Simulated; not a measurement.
This script for a single point in a Gaussian basis of C2H3BF3, SMILES [BH]CC(F)(F)F with the program through its Python package holds a mistake.

Script `c2h3bf3_energy.py`:
```python
"""Single point of C2H3BF3."""

import dft as az
import numpy as np

geometry_ang = [
    ("B", (1.6716, -0.1683, 0.0691)),
    ("C", (0.2429, 0.5338, 0.1565)),
    ("C", (-0.8981, -0.4784, 0.051)),
    ("F", (-0.8401, -1.1454, -1.1608)),
    ("F", (-2.107, 0.1878, 0.1343)),
    ("F", (-0.8243, -1.3974, 1.084)),
    ("H", (2.4258, 0.12, -0.7932)),
    ("H", (0.1723, 1.0724, 1.125)),
    ("H", (0.157, 1.2755, -0.6659)),
]
system = az.Crystal.molecule()
for symbol, xyz in geometry_ang:
    system = system.atom(symbol, xyz)

calculation = (
    system.calculation()
    .functional("pbe")
    .spin("collinear", total=1)
    .forces()
)
print(calculation.to_yaml())
out = calculation.run(threads=1)
report = out.report

for key in ("converged", "free_energy_ev", "reference_energy_ev", "n_frozen", "n_occupied", "n_virtual"):
    print(f"{key:22s} {report[key]}")

symbols = [site.symbol for site in system.cartesian_sites]
print("forces (eV/A)")
for symbol, f in zip(symbols, report["forces_ev_ang"]):
    print(f"  {symbol:2s} {f[0]:9.4f} {f[1]:9.4f} {f[2]:9.4f}")

charges = report["charge_distribution"]
dipole = np.array(charges["dipole_moment_e_ang"]) * 4.803205
print("dipole (D): {:.3f} {:.3f} {:.3f}, length {:.3f}".format(*dipole, np.linalg.norm(dipole)))
print("atom  Mulliken   Lowdin")
for symbol, m, l in zip(symbols, charges["mulliken_charges_e"], charges["lowdin_charges_e"]):
    print(f"{symbol:4s} {m:9.3f} {l:8.3f}")
```

Output of `python c2h3bf3_energy.py`:
```text
crystal:
  periodic: [false, false, false]
  atoms:
    - { symbol: B, position_ang: [1.6716, -0.1683, 0.0691] }
    - { symbol: C, position_ang: [0.2429, 0.5338, 0.1565] }
    - { symbol: C, position_ang: [-0.8981, -0.4784, 0.051] }
    - { symbol: F, position_ang: [-0.8401, -1.1454, -1.1608] }
    - { symbol: F, position_ang: [-2.107, 0.1878, 0.1343] }
    - { symbol: F, position_ang: [-0.8243, -1.3974, 1.084] }
    - { symbol: H, position_ang: [2.4258, 0.12, -0.7932] }
    - { symbol: H, position_ang: [0.1723, 1.0724, 1.125] }
    - { symbol: H, position_ang: [0.157, 1.2755, -0.6659] }
hamiltonian:
  xc: pbe
magnetization:
  spin_polarized: true
  initial_magnetization: 1.0
output:
  forces: true

Traceback (most recent call last):
  File "c2h3bf3_energy.py", line 28, in <module>
    out = calculation.run(threads=1)
  ...
dft.RefusalError: crystal.periodic: [false, false, false] — plane waves serve no molecule in free space; run it in a periodic box (the manual's SCF settings, § Molecules in a box). Leave crystal.periodic out and type crystal.lattice, kpoints, scf.occupations.method, an open shell's moments and, for an ion, output.charged_corrections. Or set basis.gaussian
```
(Library frames cut from the traceback.)

Find the fault and give the corrected script.

The fault: no basis is stated. The correction:

```diff
--- before
+++ after
@@ -22,2 +22,3 @@
     system.calculation()
+    .basis(gaussian="6-31G*")
     .functional("pbe")
```

The mended script runs so:

Running `python c2h3bf3_energy.py` prints:
```text
crystal:
  periodic: [false, false, false]
  atoms:
    - { symbol: B, position_ang: [1.6716, -0.1683, 0.0691] }
    - { symbol: C, position_ang: [0.2429, 0.5338, 0.1565] }
    - { symbol: C, position_ang: [-0.8981, -0.4784, 0.051] }
    - { symbol: F, position_ang: [-0.8401, -1.1454, -1.1608] }
    - { symbol: F, position_ang: [-2.107, 0.1878, 0.1343] }
    - { symbol: F, position_ang: [-0.8243, -1.3974, 1.084] }
    - { symbol: H, position_ang: [2.4258, 0.12, -0.7932] }
    - { symbol: H, position_ang: [0.1723, 1.0724, 1.125] }
    - { symbol: H, position_ang: [0.157, 1.2755, -0.6659] }
basis:
  gaussian:
    orbitals: "6-31G*"
hamiltonian:
  xc: pbe
magnetization:
  spin_polarized: true
  initial_magnetization: 1.0
output:
  forces: true

converged              True
free_energy_ev         -10935.444407328117
reference_energy_ev    -10935.444407328117
n_frozen               0
n_occupied             [24, 23]
n_virtual              [72, 73]
forces (eV/A)
  B    -0.8975    0.1417    0.1681
  C     0.6111   -0.3959   -0.1905
  C     0.1058    0.5022    0.4076
  F    -0.2529    0.3024    1.0153
  F     0.5486   -0.9005   -0.1413
  F    -0.3674    0.5505   -1.0310
  H     0.6721    0.0290   -0.2942
  H    -0.1656   -0.1279   -0.1167
  H    -0.2542   -0.1016    0.1828
dipole (D): 0.775 1.645 -0.003, length 1.818
atom  Mulliken   Lowdin
B        0.098   -0.010
C       -0.520   -0.340
C        0.723   -0.101
F       -0.238    0.031
F       -0.243    0.025
F       -0.232    0.034
H        0.013    0.017
H        0.204    0.180
H        0.195    0.164
```

Caveats:
- Total energies depend on the basis set; only differences at equal settings carry meaning.
- The geometry is a force-field or estimated start, not a minimum of this method, and the basis set is short of its limit.
- The species is open-shell (spin multiplicity 2).
- The Löwdin charges here are taken after orthogonalising the functions within each atom; they differ from plain Löwdin charges, and their signs can be unphysical.
- Timing: 5.7 s on 1 thread of Arm Neoverse V1, with other jobs on the host, peak memory 0.22 GiB.

(A comment or docstring line of the script was reworded after the run, the code is as it ran; lines on the test bed's own set-up are left out of the output.)
